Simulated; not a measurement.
# Cs2Au: from a guess to a relaxed structure

Where does this trial cell of Cs2Au go when cell and atoms are let free, and does the end survive a random kick?

Computed with an electronic-structure code (DFT PBE, scalar-relativistic, plane waves, PAW, unless a step's input says otherwise).

## (1) The starting structure

The structure is trigonal, space group P-3m1 (No. 164). The conventional cell has a = 5.262 Å, b = 5.262 Å, c = 8.811 Å, α = 90.00°, β = 90.00°, γ = 120.00°. Cs (site symmetry 3m) has 3 Au at 3.63 Å as nearest neighbours. Au (site symmetry -3m) is surrounded by 6 Cs at 3.63 Å.

Coordinates:

```cif
data_structure
_symmetry_space_group_name_H-M 'P-3m1'
_symmetry_Int_Tables_number 164
_cell_length_a 5.2622
_cell_length_b 5.2622
_cell_length_c 8.8110
_cell_angle_alpha 90.000
_cell_angle_beta 90.000
_cell_angle_gamma 120.000
_cell_volume 211.30
loop_
_atom_site_label
_atom_site_type_symbol
_atom_site_symmetry_multiplicity
_atom_site_Wyckoff_symbol
_atom_site_fract_x
_atom_site_fract_y
_atom_site_fract_z
_atom_site_occupancy
Cs1 Cs 2 d 0.33333 0.66667 0.22606 1
Au1 Au 1 a 0.00000 0.00000 0.00000 1
```

The start is the relaxed end of an invented cell (made as: close-packed layers stacked ABC|A (P-3m1, No. 164)), taken up again for a closer look.

## (2) Probe: one point on a coarse mesh

The input, input.yaml:

```yaml
crystal:
  lattice:
    - [5.262202, 0.0, 0.0]
    - [-2.631101, 4.5572006, 0.0]
    - [0.0, 0.0, 8.8109847]
  atoms:
    - { symbol: Cs, position: [0.3333333, 0.6666667, 0.226065] }
    - { symbol: Cs, position: [0.6666667, 0.3333333, 0.773935] }
    - { symbol: Au, position: [0.0, 0.0, 0.0] }
basis:
  ecutwfc: 420
kpoints:
  mp_grid: { grid: [6, 6, 2] }
hamiltonian:
  xc: pbe
scf:
  occupations: { method: gaussian, width: 0.1 }
  lower_state_search: "off"
output:
  forces: true
  stress: true
  eigenvalues: true
```

Run with:

```sh
dft run input.yaml --threads 1 --pin off --max-ram 3072MiB --backend cpu --events-out ev --progress --plain --runs-dir out
```

Output (excerpt; [...] marks lines left out):

```text
[...]
SCF converged after 8 iterations
Free energy (F): -24491.524258 eV
[...]
E sigma→0 (E₀):  -24491.514649 eV
Entropy (-TS):   -0.019218 eV (-6.406 meV/atom)
Fermi energy:    4.139116 eV
[...]
--- Forces (eV/Å), atoms counted from 1 ---
  atom   1  Cs     0.00000000    -0.00000000    -0.00377601
  atom   2  Cs    -0.00000000     0.00000000     0.00377601
  atom   3  Au     0.00000000     0.00000000     0.00000000
[...]
--- Stress (GPa, compression-positive) ---
        0.038995       0.000000      -0.000000
        0.000000       0.038995       0.000000
       -0.000000       0.000000       0.032492
  P = ⅓ Tr σ = 0.0368 GPa (0.368 kbar)
--- Band table (eV; the first three rows and the last of 14) ---
  k-point 0: bands = ["-100.9651", "-52.4196", "-52.4196", "-52.4047", "-19.1891", "-19.1761", "-6.1865", "-5.9840", "-5.9840", "-5.9408", "-5.9361", "-5.9361", "0.3814", "0.3814", "0.4006", "0.4066", "0.4066", "0.5811", "3.9911", "4.1600", "6.0757", "6.0758", "7.2566"]
[...]
```

Run time: 4.7 s. Hardware: 1 thread of Intel Xeon Platinum 8259CL at 2.50GHz (Skylake/Cascade Lake), shared host; peak memory 0.49 GiB.

The probe gives pressure 0.0 GPa, largest force 0.00 eV/Å, gap on this mesh none (metal). The relaxation goes to the converged mesh at once.

## (3) Final relaxation

input.yaml, as its differences from that of step 2:

```diff
@@ -12,3 +12,3 @@
 kpoints:
-  mp_grid: { grid: [6, 6, 2] }
+  mp_grid: { grid: [12, 12, 6] }
 hamiltonian:
@@ -17,3 +17,2 @@
   occupations: { method: gaussian, width: 0.1 }
-  lower_state_search: "off"
 output:
@@ -22 +21,10 @@
   eigenvalues: true
+  write_density: true
+  write_potential: true
+  elf: true
+  volumetric_format: npy
+relax:
+  adjacent_minimum: "off"
+  f_tol: 0.01
+  max_steps: 80
+  cell: { stress_tol: 0.05 }
```

Run with:

```sh
dft run input.yaml --threads 1 --pin off --max-ram 3072MiB --backend cpu --events-out ev --progress --plain --runs-dir out
```

Output (excerpt; [...] marks lines left out):

```text
Warning: RAYON_NUM_THREADS=1 ignored (pool sized by the plan → 1); use --threads N
[...]
Pseudopotentials: kind: paw
Pseudopotential: Cs, paw, valence charge 9, recommended cutoff 420 eV (normal), Cs.paw
Pseudopotential: Au, paw, valence charge 19, recommended cutoff 420 eV (normal), Au.paw
Functional definition: PBE
[...]
Crystal: 3 atoms, lattice volume = 211.295 Å³
[...]
  F+E_penalty+E_count = -24491.54859450 eV   max|allowed force component| = 6.332e-5 eV/Å   (the final SCF, on the basis selected at the relaxed cell)
  cell:  # Å, volume = 211.2954 Å³
    - [5.262201993161124, 0.0, 0.0]
    - [-2.631100996580562, 4.55720060592264, 0.0]
    - [0.0, 0.0, 8.8109847]
  atoms:
    - { symbol: Cs, position: [0.3333333333333333, 0.6666666666666666, 0.226065] }
    - { symbol: Cs, position: [0.6666666666666666, 0.3333333333333333, 0.773935] }
    - { symbol: Au, position: [0.0, 0.0, 0.0] }
```

Run time: 65 s. Hardware: 1 thread of Intel Xeon Platinum 8259CL at 2.50GHz (Skylake/Cascade Lake), shared host; peak memory 0.76 GiB.

The steps of the relaxation:

| step | E - E(step 1) (eV/cell) | largest force component (eV/Å) | pressure (GPa) | volume (Å³) |
| --- | --- | --- | --- | --- |
| 1 | 0.0000 | 0.0001 | 0.02 | 211.30 |
| 2 | 0.0000 | 0.0001 | 0.02 | 211.30 |

Step 1 is the start. Step 2 repeats the geometry before it on a plane-wave basis chosen anew for that cell, so its energy need not be comparable with the rows above.

|  | before | after | change |
| --- | --- | --- | --- |
| a (Å) | 5.262 | 5.262 | 0.0 % |
| b (Å) | 5.262 | 5.262 | 0.0 % |
| c (Å) | 8.811 | 8.811 | 0.0 % |
| volume (Å³/atom) | 70.43 | 70.43 | 0.0 % |
| shortest distance (Å) | 3.633 | 3.633 | 0.0 % |
| space group (0.01 Å) | P-3m1 | P-3m1 | same |

Forces and stress were held to the start's 12 operations: a distortion of lower symmetry was not tested.

Density in a lattice plane of the grid's cell (edges 5.26 and 8.81 Å, at 0.000 of the third edge), which holds Au.

Ten even steps from ' ' (0.01 e/Å³) to '@' (15.18 e/Å³):
```
++--..                  ..--
..                          
                            
                            
                            
                            
                            
                            
                            
                            
                            
                            
                            
                            
                            
                            
                            
..                          
++--..                  ..--
@@**::                  ::**
```
Columns run along the first of these edges and rows up along the second, over one cell in 14 and 20 even steps from the bottom left corner. Atoms in the plane (fractional): Au at (0.00, 0.00).

ELF in the same plane.

Ten even steps from '0' (0.02) to '9' (0.82):
```
76543100013456
54432000002344
44320012100234
33200146410023
11000256520001
00000134310000
11000011100001
32100000000012
55431100011345
66543211123456
55431100011345
32100000000012
11000011100001
00000134310000
11000256520001
33200146410023
44320012100234
54432000002344
76543100013456
97644200024467
```
Columns run along the first of these edges and rows up along the second, over one cell in 14 and 20 even steps from the bottom left corner. Atoms in the plane (fractional): Au at (0.00, 0.00).

Both are smooth fields of the valence electrons: close to the nuclei they are not physical.

## (4) A further run, with the input changed

input.yaml, as its differences from that of step 3:

```diff
@@ -12,5 +12,6 @@
 kpoints:
-  mp_grid: { grid: [12, 12, 6] }
+  mp_grid: { grid: [12, 12, 6], shift: [0.5, 0.5, 0.5] }
 hamiltonian:
   xc: pbe
+  dispersion: d3bjatm
 scf:
@@ -19,8 +20,4 @@
   forces: true
+  eigenvalues: true
   stress: true
-  eigenvalues: true
-  write_density: true
-  write_potential: true
-  elf: true
-  volumetric_format: npy
 relax:
```

Run with:

```sh
dft run input.yaml --threads 1 --pin off --max-ram 3072MiB --backend cpu --events-out ev --progress --plain --runs-dir out
```

Output:

```text
Warning: crystal.symmetry: narrowed to the stabiliser of the k-point mesh — unitary ops 12 → 4; excluded 8 operations that carry a point of the 12×12×6 mesh (shift [0.5, 0.5, 0.5]) off the mesh (the run samples exactly the mesh kpoints.mp_grid names, as under crystal.symmetry.detect: false, and its converged state has the mesh's symmetry, not the crystal's; ε∞, the Born charges and the force constants of a linear response (`dielectric:` by the response, `phonons.method: dfpt`) are averaged over those of the crystal's operations that the state keeps within a tolerance, where `mesh_tensors`, `unaveraged_element` or `gamma_mean_max_change_ev_ang2` stands beside them; a row that `dielectric.field_direction` solves alone is averaged likewise, with nothing beside; a Γ-centred mesh of equal divisions is mapped onto itself by every operation and keeps the whole group, as does a half-shifted one under kpoints.further_shifts: images)
Warning: RAYON_NUM_THREADS=1 ignored (pool sized by the plan → 1); use --threads N
Engine: dft, x86_64-unknown-linux-gnu
[... 4 set-up lines as earlier in the session ...]
  parameter kappa = 0.804
  parameter beta = 0.06672455060314922
  exchange = pbe_x(kappa = kappa, mu = beta*pi^2/3)
  correlation = pbe_c(beta = beta)
Crystal: 3 atoms, lattice volume = 211.295 Å³
Basis set: ecut = 420 eV, 4115 PW (Γ), exchange–correlation on 72×72×120 points (8 copies of the dense FFT grid, shifted against one another)
Bands: 23, of which v1, the nominal top of the filled ones, is band 19 counted from 1 (18 counted from 0)
Symmetry: 4 space group operations
k-points: 234 of 864
Non-local potential: Cs, projectors of the file, l = 0: 3, l = 1: 2, l = 2: 2, l = 3: 2
Non-local potential: Au, projectors of the file, l = 0: 3, l = 1: 2, l = 2: 2, l = 3: 1
PAW form: soft (Blöchl's): semilocal exchange-correlation on the pseudo side does not see the compensation charge
PAW one-centre angular grid: Cs, 194 points (default); XC on 64 Gauss nodes
PAW one-centre angular grid: Au, 590 points (default); XC on 64 Gauss nodes
Initial density: superposition of atomic densities (neutral atoms: chi_scale 0, normalization atom), corrected by the library's trained network
Initial wavefunctions: pseudopotential atomic-orbital guess
Functional: x = pbe(κ = 0.804, μ = 0.2195149727645171), c = pbe(β = 0.06672455060314922)
SCF iter   1: F=—  HF=-24491.983470 eV  |F-HF|=—  |Δ(HF+E_count)|=         —  Δρ=1.00e-3  dr2=6.11e-3  ethr=1.77e-3  ⟨swp⟩=6.7  Hψ=25952  notcnv=0
preconditioner: auto → LDOS  [metal: Δε(μ)=0.004 eV  Ē_g=7.996 eV  σ=0.100 eV  W_gap=0.02  n_scr=34 (ndim 8)  ℏωp=12.8 eV  f_vac=0.191  D(μ)=2.88/eV (n_scr^D=22)  β→1.0]
SCF iter   2: F=—  HF=-24491.987268 eV  |F-HF|=—  |Δ(HF+E_count)|=   3.80e-3  Δρ=1.20e-3  dr2=5.76e-3  ethr=1.65e-5  ⟨swp⟩=3.0  Hψ=12613  notcnv=0
SCF iter   3: F=—  HF=-24491.986532 eV  |F-HF|=—  |Δ(HF+E_count)|=   7.36e-4  Δρ=7.35e-4  dr2=2.00e-3  ethr=1.56e-5  ⟨swp⟩=2.0  Hψ=9398  notcnv=0  defer=2
SCF iter   4: F=—  HF=-24491.986260 eV  |F-HF|=—  |Δ(HF+E_count)|=   2.73e-4  Δρ=2.88e-4  dr2=3.86e-4  ethr=5.41e-6  ⟨swp⟩=2.0  Hψ=6604  notcnv=0  defer=2
SCF iter   5: F=—  HF=-24491.986221 eV  |F-HF|=—  |Δ(HF+E_count)|=   3.91e-5  Δρ=8.83e-5  dr2=4.19e-5  ethr=1.04e-6  ⟨swp⟩=2.1  Hψ=7041  notcnv=0  defer=1
SCF iter   6: F=—  HF=-24491.986267 eV  |F-HF|=—  |Δ(HF+E_count)|=   4.69e-5  Δρ=1.49e-5  dr2=9.50e-7  ethr=1.13e-7  ⟨swp⟩=2.3  Hψ=8420  notcnv=0
SCF iter   7: F=—  HF=-24491.986267 eV  |F-HF|=—  |Δ(HF+E_count)|=   3.15e-8  Δρ=6.72e-6  dr2=1.90e-7  ethr=2.57e-9  ⟨swp⟩=2.0  Hψ=8835  notcnv=0
SCF iter   8: F=-24491.986267 eV  HF=-24491.986267 eV  |F-HF|=2.17e-9  |Δ(HF+E_count)|=   8.79e-9  Δρ=1.90e-6  dr2=1.52e-8  ethr=2.70e-10  ⟨swp⟩=6.7  Hψ=25005  notcnv=0
SCF 1 converged in 8 iterations: F = -24491.986267 eV  dr2 = 1.52e-8
relax step   1: F+E_penalty+E_count = -24491.98626748 eV  Δ(F+E_penalty+E_count) = +0.000e0 eV  max|allowed force component| = 9.135e-4 eV/Å  Δτ_max = 0.0000 Å  P = -0.292 GPa  Ω = 211.295 Å³  (8 SCF iters, dr2 threshold 1.00e-7 eV, accepted)
Crystal: 3 atoms, lattice volume = 206.408 Å³
Basis set: ecut = 420 eV, 3995 PW (Γ), exchange–correlation on 72×72×120 points (8 copies of the dense FFT grid, shifted against one another)
Initial density: handed on by an earlier stage of this run
Initial wavefunctions: those handed on with the density
iter 1 solved again at ethr=7.64e-5 eV; its pass at ethr=3.10e-3 eV (dr2=2.83e-2 eV) is discarded
SCF iter   1: F=—  HF=-24492.000675 eV  |F-HF|=—  |Δ(HF+E_count)|=         —  Δρ=1.67e-3  dr2=2.87e-2  ethr=7.64e-5  ⟨swp⟩=1.4  Hψ=30713  notcnv=0
preconditioner: auto → LDOS  [metal: Δε(μ)=0.003 eV  Ē_g=7.937 eV  σ=0.100 eV  W_gap=0.02  n_scr=34 (ndim 8)  ℏωp=12.9 eV  f_vac=0.117  D(μ)=2.59/eV (n_scr^D=10)  β→1.0]
SCF iter   2: F=—  HF=-24491.998001 eV  |F-HF|=—  |Δ(HF+E_count)|=   2.67e-3  Δρ=2.53e-3  dr2=1.61e-2  ethr=7.64e-5  ⟨swp⟩=2.0  Hψ=8349  notcnv=0
SCF iter   3: F=—  HF=-24491.993899 eV  |F-HF|=—  |Δ(HF+E_count)|=   4.10e-3  Δρ=3.30e-4  dr2=8.92e-4  ethr=4.34e-5  ⟨swp⟩=2.0  Hψ=8615  notcnv=0
SCF iter   4: F=—  HF=-24491.993724 eV  |F-HF|=—  |Δ(HF+E_count)|=   1.76e-4  Δρ=1.50e-4  dr2=2.97e-4  ethr=2.41e-6  ⟨swp⟩=2.7  Hψ=9048  notcnv=0
SCF iter   5: F=—  HF=-24491.993663 eV  |F-HF|=—  |Δ(HF+E_count)|=   6.04e-5  Δρ=4.32e-5  dr2=1.09e-5  ethr=8.02e-7  ⟨swp⟩=2.3  Hψ=7705  notcnv=0
SCF iter   6: F=—  HF=-24491.993708 eV  |F-HF|=—  |Δ(HF+E_count)|=   4.43e-5  Δρ=1.12e-5  dr2=5.18e-7  ethr=2.96e-8  ⟨swp⟩=2.1  Hψ=7763  notcnv=0
SCF iter   7: F=-24491.993708 eV  HF=-24491.993708 eV  |F-HF|=1.30e-8  |Δ(HF+E_count)|=   5.09e-7  Δρ=2.89e-6  dr2=4.31e-8  ethr=7.20e-10  ⟨swp⟩=7.1  Hψ=26426  notcnv=0
SCF 2 converged in 7 iterations: F = -24491.993708 eV  dr2 = 4.31e-8
relax step   2: F+E_penalty+E_count = -24491.99370822 eV  Δ(F+E_penalty+E_count) = -7.441e-3 eV  max|allowed force component| = 2.390e-2 eV/Å  Δτ_max = 0.0401 Å  P = -0.249 GPa  Ω = 206.408 Å³  energy of the carried Pulay correction = +1.406e-4 eV  (7 SCF iters, dr2 threshold 2.66e-7 eV, accepted)
Crystal: 3 atoms, lattice volume = 188.076 Å³
Basis set: ecut = 420 eV, 3731 PW (Γ), exchange–correlation on 72×72×120 points (8 copies of the dense FFT grid, shifted against one another)
iter 1 solved again at ethr=3.97e-4 eV; its pass at ethr=3.10e-3 eV (dr2=1.47e-1 eV) is discarded
SCF iter   1: F=—  HF=-24492.034530 eV  |F-HF|=—  |Δ(HF+E_count)|=         —  Δρ=5.78e-3  dr2=1.57e-1  ethr=3.97e-4  ⟨swp⟩=1.0  Hψ=30834  notcnv=0
preconditioner: auto → LDOS  [metal: Δε(μ)=0.010 eV  Ē_g=7.919 eV  σ=0.100 eV  W_gap=0.06  n_scr=34 (ndim 8)  ℏωp=13.5 eV  f_vac=0.061  D(μ)=2.64/eV (n_scr^D=10)  β→1.0]
SCF iter   2: F=—  HF=-24492.058943 eV  |F-HF|=—  |Δ(HF+E_count)|=   2.44e-2  Δρ=1.02e-2  dr2=2.44e-1  ethr=3.97e-4  ⟨swp⟩=3.0  Hψ=11291  notcnv=0
SCF iter   3: F=—  HF=-24491.999382 eV  |F-HF|=—  |Δ(HF+E_count)|=   5.96e-2  Δρ=3.24e-3  dr2=2.28e-2  ethr=3.97e-4  ⟨swp⟩=2.0  Hψ=9721  notcnv=0  defer=1
SCF iter   4: F=—  HF=-24491.993965 eV  |F-HF|=—  |Δ(HF+E_count)|=   5.42e-3  Δρ=1.69e-4  dr2=3.66e-4  ethr=6.17e-5  ⟨swp⟩=2.0  Hψ=6773  notcnv=0  defer=1
SCF iter   5: F=—  HF=-24491.993957 eV  |F-HF|=—  |Δ(HF+E_count)|=   7.57e-6  Δρ=6.08e-5  dr2=1.06e-5  ethr=9.89e-7  ⟨swp⟩=2.1  Hψ=8430  notcnv=0  defer=1
SCF iter   6: F=—  HF=-24491.993994 eV  |F-HF|=—  |Δ(HF+E_count)|=   3.70e-5  Δρ=2.03e-5  dr2=1.37e-6  ethr=2.85e-8  ⟨swp⟩=2.0  Hψ=8739  notcnv=0  defer=1
SCF iter   7: F=-24491.993995 eV  HF=-24491.993994 eV  |F-HF|=9.08e-8  |Δ(HF+E_count)|=   4.85e-7  Δρ=5.60e-6  dr2=1.40e-7  ethr=5.15e-10  ⟨swp⟩=7.3  Hψ=26343  notcnv=0
SCF 3 converged in 7 iterations: F = -24491.993995 eV  dr2 = 1.40e-7
relax step   3: F+E_penalty+E_count = -24491.99399458 eV  Δ(F+E_penalty+E_count) = -2.864e-4 eV  max|allowed force component| = 9.687e-2 eV/Å  Δτ_max = 0.0008 Å  P = +0.302 GPa  Ω = 188.076 Å³  energy of the carried Pulay correction = +6.987e-4 eV  (7 SCF iters, dr2 threshold 1.91e-7 eV, rejected (line search))
Crystal: 3 atoms, lattice volume = 197.603 Å³
Basis set: ecut = 420 eV, 3863 PW (Γ), exchange–correlation on 72×72×120 points (8 copies of the dense FFT grid, shifted against one another)
iter 1 solved again at ethr=9.08e-5 eV; its pass at ethr=3.10e-3 eV (dr2=3.36e-2 eV) is discarded
SCF iter   1: F=—  HF=-24492.012615 eV  |F-HF|=—  |Δ(HF+E_count)|=         —  Δρ=2.96e-3  dr2=3.67e-2  ethr=9.08e-5  ⟨swp⟩=1.0  Hψ=30435  notcnv=0
preconditioner: auto → LDOS  [metal: Δε(μ)=0.008 eV  Ē_g=8.092 eV  σ=0.100 eV  W_gap=0.05  n_scr=34 (ndim 8)  ℏωp=13.2 eV  f_vac=0.122  D(μ)=2.87/eV (n_scr^D=22)  β→1.0]
SCF iter   2: F=—  HF=-24492.022184 eV  |F-HF|=—  |Δ(HF+E_count)|=   9.57e-3  Δρ=5.59e-3  dr2=8.10e-2  ethr=9.08e-5  ⟨swp⟩=2.7  Hψ=10722  notcnv=0  recentre
SCF iter   3: F=—  HF=-24492.002422 eV  |F-HF|=—  |Δ(HF+E_count)|=   1.98e-2  Δρ=5.52e-4  dr2=1.47e-3  ethr=9.08e-5  ⟨swp⟩=2.0  Hψ=11696  notcnv=0
SCF iter   4: F=—  HF=-24492.002101 eV  |F-HF|=—  |Δ(HF+E_count)|=   3.21e-4  Δρ=9.84e-5  dr2=2.18e-5  ethr=3.97e-6  ⟨swp⟩=2.0  Hψ=6918  notcnv=0
SCF iter   5: F=—  HF=-24492.002127 eV  |F-HF|=—  |Δ(HF+E_count)|=   2.58e-5  Δρ=2.79e-5  dr2=3.23e-6  ethr=5.90e-8  ⟨swp⟩=2.0  Hψ=8359  notcnv=0
SCF iter   6: F=—  HF=-24492.002179 eV  |F-HF|=—  |Δ(HF+E_count)|=   5.24e-5  Δρ=1.07e-5  dr2=1.35e-6  ethr=8.74e-9  ⟨swp⟩=2.6  Hψ=8540  notcnv=0
SCF iter   7: F=—  HF=-24492.002179 eV  |F-HF|=—  |Δ(HF+E_count)|=   4.70e-8  Δρ=6.81e-6  dr2=1.51e-7  ethr=3.65e-9  ⟨swp⟩=2.0  Hψ=8101  notcnv=0
SCF iter   8: F=—  HF=-24492.002179 eV  |F-HF|=—  |Δ(HF+E_count)|=   2.82e-8  Δρ=2.24e-6  dr2=2.73e-8  ethr=4.09e-10  ⟨swp⟩=2.0  Hψ=8321  notcnv=0
SCF iter   9: F=—  HF=-24492.002179 eV  |F-HF|=—  |Δ(HF+E_count)|=   2.97e-9  Δρ=4.63e-7  dr2=1.03e-9  ethr=7.37e-11  ⟨swp⟩=2.0  Hψ=8225  notcnv=0
SCF iter  10: F=—  HF=-24492.002179 eV  |F-HF|=—  |Δ(HF+E_count)|=  3.35e-10  Δρ=1.65e-7  dr2=1.29e-10  ethr=2.78e-12  ⟨swp⟩=2.2  Hψ=7827  notcnv=0
SCF iter  11: F=-24492.002179 eV  HF=-24492.002179 eV  |F-HF|=1.09e-11  |Δ(HF+E_count)|=  5.09e-11  Δρ=5.28e-8  dr2=6.09e-12  ethr=1.00e-12  ⟨swp⟩=6.8  Hψ=25564  notcnv=0
SCF 4 converged in 11 iterations: F = -24492.002179 eV  dr2 = 6.09e-12
relax step   4: F+E_penalty+E_count = -24492.00217939 eV  Δ(F+E_penalty+E_count) = -8.471e-3 eV  max|allowed force component| = 9.260e-3 eV/Å  Δτ_max = 0.0261 Å  P = -0.070 GPa  Ω = 197.603 Å³  energy of the carried Pulay correction = +4.025e-4 eV  (11 SCF iters, accepted)
Crystal: 3 atoms, lattice volume = 195.349 Å³
iter 1 solved again at ethr=8.57e-6 eV; its pass at ethr=3.10e-3 eV (dr2=3.17e-3 eV) is discarded
SCF iter   1: F=—  HF=-24492.003634 eV  |F-HF|=—  |Δ(HF+E_count)|=         —  Δρ=7.26e-4  dr2=3.23e-3  ethr=8.57e-6  ⟨swp⟩=2.0  Hψ=30113  notcnv=0
preconditioner: auto → LDOS  [metal: Δε(μ)=0.007 eV  Ē_g=8.004 eV  σ=0.100 eV  W_gap=0.04  n_scr=34 (ndim 8)  ℏωp=13.3 eV  f_vac=0.076  D(μ)=2.77/eV (n_scr^D=22)  β→1.0]
SCF iter   2: F=—  HF=-24492.003871 eV  |F-HF|=—  |Δ(HF+E_count)|=   2.38e-4  Δρ=1.29e-3  dr2=4.08e-3  ethr=8.57e-6  ⟨swp⟩=2.0  Hψ=9520  notcnv=0
SCF iter   3: F=—  HF=-24492.002895 eV  |F-HF|=—  |Δ(HF+E_count)|=   9.76e-4  Δρ=3.77e-4  dr2=3.31e-4  ethr=8.57e-6  ⟨swp⟩=2.0  Hψ=6786  notcnv=0
SCF iter   4: F=—  HF=-24492.002820 eV  |F-HF|=—  |Δ(HF+E_count)|=   7.49e-5  Δρ=3.20e-5  dr2=1.50e-5  ethr=8.93e-7  ⟨swp⟩=2.0  Hψ=6785  notcnv=0
Step cancelled. What follows is not a result of the run: it is the report of the last solve that finished, which converged after 11 SCF iterations.
Free energy (F): -24492.002179 eV
Harris-Foulkes:  -24492.002179 eV  (|F-HF|=1.09e-11)
Internal energy: -24491.988013 eV  (E = F + TS)
E sigma→0 (E₀):  -24491.995096 eV
Entropy (-TS):   -0.014166 eV (-4.722 meV/atom)
Fermi energy:    4.579227 eV
--- Per-component energies (eV) ---
  E_band       = -638.912078
  E_kinetic    = 892.078878
  E_local      = -5222.606555  (includes V_loc(G=0)·N_el)
  E_nonlocal   = 133.276643
  E_hartree    = 2245.299680
  E_xc         = -575.955173
  E_vxc        = -526.901979  (∫ρ·V_xc dr)
  E_paw        = -19840.813227  (= ΣΔE_a)
  E_vpaw       = -405.359835  (= ΣTr[D̂ρ^β])
  E_aug_tail   = 0.001473  (compensation charges beyond the density's cutoff)
  E_ewald      = -2122.805002
  E_disp       = -0.464730  (pairwise vdW)
  E_smearing   = -0.014166  (= −TS)
  E_closure    = 0.000000  (closes the sum)
  Σ components = -24492.002179   (vs F -24492.002179, Δ=0.00e0)
--- Forces (eV/Å), atoms counted from 1 ---
  atom   1  Cs    -0.00000994     0.00000574    -0.00926021
  atom   2  Cs     0.00000994    -0.00000574     0.00926021
  atom   3  Au     0.00000000    -0.00000000     0.00000000
  max |Σ_I F_I| component: 3.16e-30 eV/Å
--- Stress (GPa, compression-positive) ---
       -0.088936       0.000078       0.000233
        0.000078      -0.088846      -0.000135
        0.000233      -0.000135      -0.047614
  P = ⅓ Tr σ = -0.0751 GPa (-0.751 kbar)
--- Band table (eV; the first three rows and the last of 234) ---
  k-point 0: bands = ["-100.5538", "-52.0052", "-52.0051", "-51.9958", "-18.7009", "-18.6866", "-5.7265", "-5.4993", "-5.4910", "-5.4549", "-5.4470", "-5.4402", "0.7931", "0.7962", "0.8024", "0.8172", "0.8184", "1.0288", "4.2965", "4.7895", "6.5273", "6.6430", "7.6239"]
  k-point 1: bands = ["-100.5538", "-52.0052", "-52.0051", "-51.9958", "-18.6997", "-18.6878", "-5.7021", "-5.5024", "-5.4878", "-5.4768", "-5.4498", "-5.4432", "0.7929", "0.7963", "0.8025", "0.8172", "0.8192", "1.0751", "3.9171", "5.3003", "6.4917", "6.6190", "7.2163"]
  k-point 2: bands = ["-100.5538", "-52.0052", "-52.0051", "-51.9958", "-18.6982", "-18.6893", "-5.6689", "-5.5284", "-5.4845", "-5.4827", "-5.4542", "-5.4469", "0.7928", "0.7964", "0.8026", "0.8175", "0.8199", "1.1242", "3.6936", "5.8072", "6.3419", "6.5925", "6.8479"]
  k-point 233: bands = ["-100.5538", "-52.0052", "-52.0052", "-51.9958", "-18.6863", "-18.6823", "-5.7198", "-5.6496", "-5.5681", "-5.5277", "-5.5123", "-5.4922", "0.7374", "0.8507", "0.8517", "0.8824", "0.8856", "1.6773", "4.5000", "5.6372", "6.0612", "6.3211", "6.3977"]
End of that report.
Error: SIGTERM received: cancelled by the caller after 4 completed SCF iterations
```

It took 5.4 min on 1 thread of Intel Xeon Platinum 8259CL at 2.50GHz (Skylake/Cascade Lake), shared host.

## (5) Diagnosis

The job was cancelled at its limit on wall time, after 4 SCF iterations. What it printed up to there is unfinished.

The size of the job: 3 atoms, 23 bands, 4 geometry steps done, 37 SCF cycles over all loops.

Fix: delete kpoints.mp_grid.shift (the default then holds).

[end of part 1 of 2]
